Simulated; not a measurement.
# CH2FNSn: rigid scan of one bond length in Python

How does the energy of CH2FNSn change as one bond is stretched? A script is to give a rigid scan of one bond length; the system is CH2FNSn.

Computed with the Python package of the program. Level of theory: MP2/def2-SVP.

### Step 1. The structure

Bond lengths: N1–C2 1.223 Å, C2–Sn3 2.123 Å, Sn3–F4 1.861 Å, Sn3–H5 1.760 Å, Sn3–H6 1.756 Å. Angles: N1–C2–Sn3 179.0°, C2–Sn3–F4 108.0°, C2–Sn3–H5 108.1°, C2–Sn3–H6 108.4°, F4–Sn3–H5 109.8°, F4–Sn3–H6 112.5°, H5–Sn3–H6 109.8°.

No structure file is read: the coordinates are typed or built in the script.

### Step 2. Script

Contents of scan.py:

```python
"""Stretching a bond of CH2FNSn, the rest held rigid."""

import warnings

import dft as az
import matplotlib.pyplot as plt
import numpy as np

BASIS = "def2-SVP"
LEVEL = "MP2"


def main() -> None:
    warnings.simplefilter("ignore", az.DeckWarning)

    geometry_ang = [
        ("N", [2.1203, -1.3023, 1.1023]),
        ("C", [1.1702, -0.7048, 0.6162]),
        ("Sn", [-0.4833, 0.3043, -0.2533]),
        ("F", [-1.7168, -0.9789, -0.7979]),
        ("H", [0.0975, 1.2053, -1.6497]),
        ("H", [-1.1458, 1.4123, 0.9364]),
    ]
    ch2fnsn = az.Crystal.molecule()
    for symbol, xyz in geometry_ang:
        ch2fnsn = ch2fnsn.atom(symbol, xyz)

    symbols = [site.symbol for site in ch2fnsn.cartesian_sites]
    start = np.array([site.position_ang for site in ch2fnsn.cartesian_sites])
    axis = (start[1] - start[2]) / np.linalg.norm(start[1] - start[2])
    moving = [0, 1]
    lengths, energies = [1.8, 1.95, 2.12, 2.34, 2.65, 3.18, 3.82, 4.67], []
    for length in lengths:
        xyz = start.copy()
        xyz[moving] += (length - np.linalg.norm(start[1] - start[2])) * axis
        point = az.Crystal.molecule()
        for symbol, place in zip(symbols, xyz):
            point = point.atom(symbol, place.tolist())
        setup = (
            point.calculation()
            .basis(gaussian=BASIS)
            .correlation(LEVEL)
        )
        data = setup.run(threads=1).report
        energies.append(data["free_energy_ev"])
        print(f"r = {length:6.3f} A  E = {energies[-1]:.5f} eV  <S^2> = {abs(data['mean_field']['state']['spin_squared']):.3f}")

    print("energy above the lowest point (eV):", [round(e - min(energies), 3) for e in energies])
    plt.figure(figsize=(4.5, 3))
    plt.plot(lengths, np.array(energies) - min(energies), "o-")
    plt.xlabel("bond length (A)")
    plt.ylabel("E - E(min) (eV)")
    plt.tight_layout()
    plt.savefig("scan.png", dpi=100)


if __name__ == "__main__":
    main()
```

### Step 3. What the engine is handed

The package turns the script's settings into the engine's input (first run):

```yaml
crystal:
  periodic: [false, false, false]
  atoms:
    - { symbol: "N", position_ang: [1.8685374387737657, -1.1486540365688582, 0.9699095875499181] }
    - { symbol: C, position_ang: [0.9184374387737657, -0.5511540365688582, 0.483809587549918] }
    - { symbol: Sn, position_ang: [-0.4833, 0.3043, -0.2533] }
    - { symbol: F, position_ang: [-1.7168, -0.9789, -0.7979] }
    - { symbol: H, position_ang: [0.0975, 1.2053, -1.6497] }
    - { symbol: H, position_ang: [-1.1458, 1.4123, 0.9364] }
basis:
  gaussian:
    orbitals: def2-SVP
correlation:
  method: mp2
```

### Step 4. Launch

Started as:

```
$ python scan.py
```

Output:

```text
r =  1.800 A  E = -11064.90669 eV  <S^2> = 0.000
r =  1.950 A  E = -11065.89542 eV  <S^2> = 0.000
r =  2.120 A  E = -11066.18586 eV  <S^2> = 0.000
r =  2.340 A  E = -11065.90678 eV  <S^2> = 0.000
r =  2.650 A  E = -11065.04041 eV  <S^2> = 0.000
r =  3.180 A  E = -11063.43864 eV  <S^2> = 0.000
r =  3.820 A  E = -11061.93036 eV  <S^2> = 0.000
r =  4.670 A  E = -11060.64746 eV  <S^2> = 0.000
energy above the lowest point (eV): [1.279, 0.29, 0.0, 0.279, 1.145, 2.747, 4.255, 5.538]
```

Wall time 11 s (1 thread of Arm Neoverse V2, shared host); peak memory 0.26 GiB.

### Step 5. What changed from run to run

The engine's inputs for some of the other runs:

Run 3, against run 1:

```diff
@@ -4,2 +4,2 @@
-    - { symbol: "N", position_ang: [1.8685374387737657, -1.1486540365688582, 0.9699095875499181] }
-    - { symbol: C, position_ang: [0.9184374387737657, -0.5511540365688582, 0.483809587549918] }
+    - { symbol: "N", position_ang: [2.1177352056668797, -1.3007347541810999, 1.1009512920032367] }
+    - { symbol: C, position_ang: [1.1676352056668797, -0.7032347541810997, 0.6148512920032367] }
```

Run 6, against run 1:

```diff
@@ -4,2 +4,2 @@
-    - { symbol: "N", position_ang: [1.8685374387737657, -1.1486540365688582, 0.9699095875499181] }
-    - { symbol: C, position_ang: [0.9184374387737657, -0.5511540365688582, 0.483809587549918] }
+    - { symbol: "N", position_ang: [2.9432028085003195, -1.8045021312716496, 1.5350269380048551] }
+    - { symbol: C, position_ang: [1.9931028085003195, -1.2070021312716497, 1.0489269380048551] }
```

Run 8, against run 1:

```diff
@@ -4,2 +4,2 @@
-    - { symbol: "N", position_ang: [1.8685374387737657, -1.1486540365688582, 0.9699095875499181] }
-    - { symbol: C, position_ang: [0.9184374387737657, -0.5511540365688582, 0.483809587549918] }
+    - { symbol: "N", position_ang: [4.1035299105963805, -2.512627972653649, 2.1451898743656206] }
+    - { symbol: C, position_ang: [3.153429910596381, -1.9151279726536488, 1.6590898743656206] }
```

### Step 6. What each run gave

The 8 runs, in the order started:

| run | distance (Å) | energy from run 3 (eV) | iterations in all | CPU time (s) |
| --- | --- | --- | --- | --- |
| 1 | 1.80 | 1.2792 | 19 | 1.1 |
| 2 | 1.95 | 0.2904 | 19 | 1.1 |
| 3 | 2.12 | 0.0000 | 19 | 1.1 |
| 4 | 2.34 | 0.2791 | 19 | 1.1 |
| 5 | 2.65 | 1.1454 | 19 | 1.1 |
| 6 | 3.18 | 2.7472 | 21 | 1.1 |
| 7 | 3.82 | 4.2555 | 30 | 1.7 |
| 8 | 4.67 | 5.5384 | 33 | 1.7 |

### Step 7. Outcome

| quantity | value |
| --- | --- |
| runs compared | 8 |
| range of energy | 5.538 eV |
| lowest point, distance (Å) | 2.12 |

The lowest point, at 2.12, lies inside the range. The ends stand 1.28 and 5.54 eV above it. Notes:
- The rest of the molecule is held rigid at a force-field or estimated start geometry, and the basis set is modest; single-reference methods fail as a bond breaks.
- def2 sets replace the cores of elements past krypton by effective core potentials.
- The orbitals are restricted, so S² is zero by construction.
